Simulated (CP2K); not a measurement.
**PM3 run of AlBNH4F (SMILES [NH2][AlH][BH]F)**

What is the energy change on altering one bond length of AlBNH4F at PM3? 

The calculation is run with CP2K 2026.2.

1 further run of the same task is left out (set aside as unsound or not needed). Runs told in other sessions of the task aren't counted.

### Step 1. The system as given

AlBNH4F has 8 atoms, charge 0, and is taken as a singlet. As SMILES, `[NH2][AlH][BH]F`. The coordinates come from a PBE0-D4/def2-TZVP relaxation. This is one conformer, not always the lowest.

Bond lengths: N1–Al2 1.770 Å, Al2–B3 2.169 Å, B3–F4 1.330 Å, N1–H5 1.008 Å, N1–H6 1.008 Å, Al2–H7 1.590 Å, B3–H8 1.208 Å. Angles: N1–Al2–B3 116.8°, Al2–B3–F4 118.5°, N1–Al2–H7 116.9°, B3–Al2–H7 126.3°, Al2–N1–H5 125.6°, Al2–N1–H6 124.3°, Al2–B3–H8 127.4°, F4–B3–H8 114.1°, H5–N1–H6 110.2°.

### Step 2. A single-point energy at PM3

The input, gas.inp:

```
&GLOBAL
  PROJECT_NAME gas
  RUN_TYPE ENERGY
  PRINT_LEVEL MEDIUM
&END
&FORCE_EVAL
  METHOD QUICKSTEP
  &DFT
    CHARGE 0
    MULTIPLICITY 1
    &QS
      METHOD PM3
      EPS_DEFAULT 1.0E-10
      &SE
        &COULOMB
          CUTOFF [angstrom] 50
          RC_RANGE [angstrom] 0
        &END
        &EXCHANGE
          CUTOFF [angstrom] 50
          RC_RANGE [angstrom] 0
        &END
      &END
    &END
    &POISSON
      PERIODIC NONE
      POISSON_SOLVER ANALYTIC
    &END
    &SCF
      SCF_GUESS ATOMIC
      EPS_SCF 1.0E-07
      MAX_SCF 40
      &OT ON
        MINIMIZER CG
        PRECONDITIONER FULL_ALL
      &END
      &OUTER_SCF
        EPS_SCF 1.0E-07
        MAX_SCF 5
      &END
    &END
    ! extra output
    &PRINT
      &MOMENTS
        PERIODIC F
        REFERENCE COM
        MAX_MOMENT 1
      &END
      &MO_CUBES
        NLUMO 3
        NHOMO -1
        WRITE_CUBE F
      &END
      &HIRSHFELD OFF
      &END
    &END
  &END
  &SUBSYS
    &CELL
      ABC [angstrom] 15.4 16.3 15.6
      PERIODIC NONE
    &END
    &COORD
      SCALED T
      N    0.42829545   0.58066564   0.50274038
      Al   0.51876948   0.51988037   0.53215705
      B    0.54900325   0.41645706   0.44991987
      F    0.49693182   0.40084969   0.38391987
      H    0.40682792   0.63048773   0.53455449
      H    0.39065909   0.56996012   0.45108654
      H    0.57013312   0.54640184   0.61608013
      H    0.60934091   0.36951227   0.45655449
    &END
  &END
&END
```

Command:

```console
OMP_NUM_THREADS=1 cp2k.psmp -i gas.inp > gas.out 2>&1
```

Log:

```text
CP2K| version string:                                       CP2K version 2026.2
[...]
 GLOBAL| Method name                                                        CP2K
[...]
 GLOBAL| Run type                                                         ENERGY
[...]
                             - Atoms:                                          8
[...]
                             - Spherical basis functions:                     20
[...]
 Number of electrons:                                                         22
[...]
     1 OT CG       0.15E+00    0.0     0.35458318       -24.5734637613 -2.46E+01
[...]
     9 OT CG       0.51E+00    0.0     0.00000004       -28.3693942915 -7.18E-13
  *** SCF run converged in     9 steps ***
  Core-core repulsion energy [eV]:                            967.90806890145097
  Core Hamiltonian energy [eV]:                             -1267.42954853818560
  Two-electron integral energy [eV]:                         -944.89799641666730
  Electronic energy [eV]:                                   -1739.87854674651908
  Total energy [eV]:                                         -771.97047784506822
  Atomic reference energy [eV]:                               770.48706212722573
  Heat of formation [kcal/mol]:                               -34.20838182622267
[...]
 SE_DIPOLE| Moment [Debye]          2.01257380      -2.06742595       0.05337984
 SE_DIPOLE| Derivative [a.u.]       0.00000000       0.00000000       0.00000000
 *** WARNING in qs_scf_post_se.F:140 :: Printing of MO cube files not ***
 *** implemented for Semi-Empirical method.                           ***
 ENERGY| Total FORCE_EVAL ( QS ) energy [hartree]            -28.369394291539130
[...]
```

Run time: 0.75 s. Hardware: 1 thread of Arm Neoverse V1, shared host.

### Step 3. The distorted shape

The input, mol.inp:

```
&GLOBAL
    PROJECT mol
    RUN_TYPE ENERGY
    PRINT_LEVEL MEDIUM
&END
&FORCE_EVAL
    METHOD QUICKSTEP
    &DFT
        CHARGE 0
        MULTIPLICITY 1
        &QS
            METHOD PM3
            EPS_DEFAULT 1.0E-10
            &SE
                &COULOMB
                    CUTOFF [angstrom] 50
                    RC_RANGE [angstrom] 0
                &END
                &EXCHANGE
                    CUTOFF [angstrom] 50
                    RC_RANGE [angstrom] 0
                &END
            &END
        &END
        &POISSON
            PERIODIC NONE
            POISSON_SOLVER ANALYTIC
        &END
        &SCF
            SCF_GUESS ATOMIC
            EPS_SCF 1.0E-07
            MAX_SCF 40
            &OT ON
                MINIMIZER CG
                PRECONDITIONER FULL_ALL
            &END
            &OUTER_SCF
                EPS_SCF 1.0E-07
                MAX_SCF 5
            &END
        &END
        &PRINT
            &MOMENTS
                PERIODIC F
                REFERENCE COM
                MAX_MOMENT 1
            &END
            &MO_CUBES
                NLUMO 3
                NHOMO -1
                WRITE_CUBE F
            &END
            &HIRSHFELD OFF
            &END
        &END
    &END
    &SUBSYS
        &CELL
            ABC [angstrom] 16.1 16.9 15.6
            PERIODIC NONE
        &END
        &COORD
            SCALED T
            N    0.40832714   0.59591317   0.50274038
            Al   0.49486752   0.53728595   0.53215705
            B    0.52378677   0.43753447   0.44991987
            F    0.47397932   0.42248121   0.38391987
            H    0.38779298   0.64396642   0.53455449
            H    0.37232714   0.58558772   0.45108654
            H    0.54399795   0.56286583   0.61608013
            H    0.62767286   0.35603358   0.46186224
        &END
    &END
&END
```

Command:

```console
OMP_NUM_THREADS=1 cp2k.psmp -i mol.inp > mol.out 2>&1
```

Log:

```text
CP2K| version string:                                       CP2K version 2026.2
[...]
 GLOBAL| Method name                                                        CP2K
[...]
 GLOBAL| Run type                                                         ENERGY
[...]
                             - Atoms:                                          8
[...]
                             - Spherical basis functions:                     20
[...]
 Number of electrons:                                                         22
[...]
     1 OT CG       0.15E+00    0.0     0.35036503       -24.6679422320 -2.47E+01
[...]
    12 OT CG       0.34E+00    0.0     0.00000009       -28.2357547312 -4.30E-12
  *** SCF run converged in    12 steps ***
  Core-core repulsion energy [eV]:                            942.44860378922999
  Core Hamiltonian energy [eV]:                             -1263.02864371940200
  Two-electron integral energy [eV]:                         -895.50784107960283
  Electronic energy [eV]:                                   -1710.78256425920358
  Total energy [eV]:                                         -768.33396046997348
  Atomic reference energy [eV]:                               770.48706212722573
  Heat of formation [kcal/mol]:                                49.65170768790148
[...]
 SE_DIPOLE| Moment [Debye]          2.86546546      -2.64472684       0.27464304
 SE_DIPOLE| Derivative [a.u.]       0.00000000       0.00000000       0.00000000
 *** WARNING in qs_scf_post_se.F:140 :: Printing of MO cube files not ***
 *** implemented for Semi-Empirical method.                           ***
 ENERGY| Total FORCE_EVAL ( QS ) energy [hartree]            -28.235754731189516
[...]
```

Wall time 0.79 s (1 thread of Arm Neoverse V1, shared host).

### Step 4. Summary of results

Level: PM3.

| quantity | value |
| --- | --- |
| first shape: total energy | -28.36939 Eh |
| first shape: dipole moment | 2.89 D |
| first shape: heat of formation | -34.2 kcal/mol |
| distorted shape: total energy | -28.23575 Eh |
| distorted shape: dipole moment | 3.91 D |
| distorted shape: heat of formation | 49.7 kcal/mol |
| energy change with the B3–H8 bond stretched from 1.208 to 2.175 Å | 3.637 eV |

With the B3–H8 bond stretched from 1.208 to 2.175 Å the energy rises by 3.64 eV (84 kcal/mol). The first shape isn't relaxed at this level, so the change isn't measured from a minimum. A restricted reference can't describe the breaking bond well at this length.
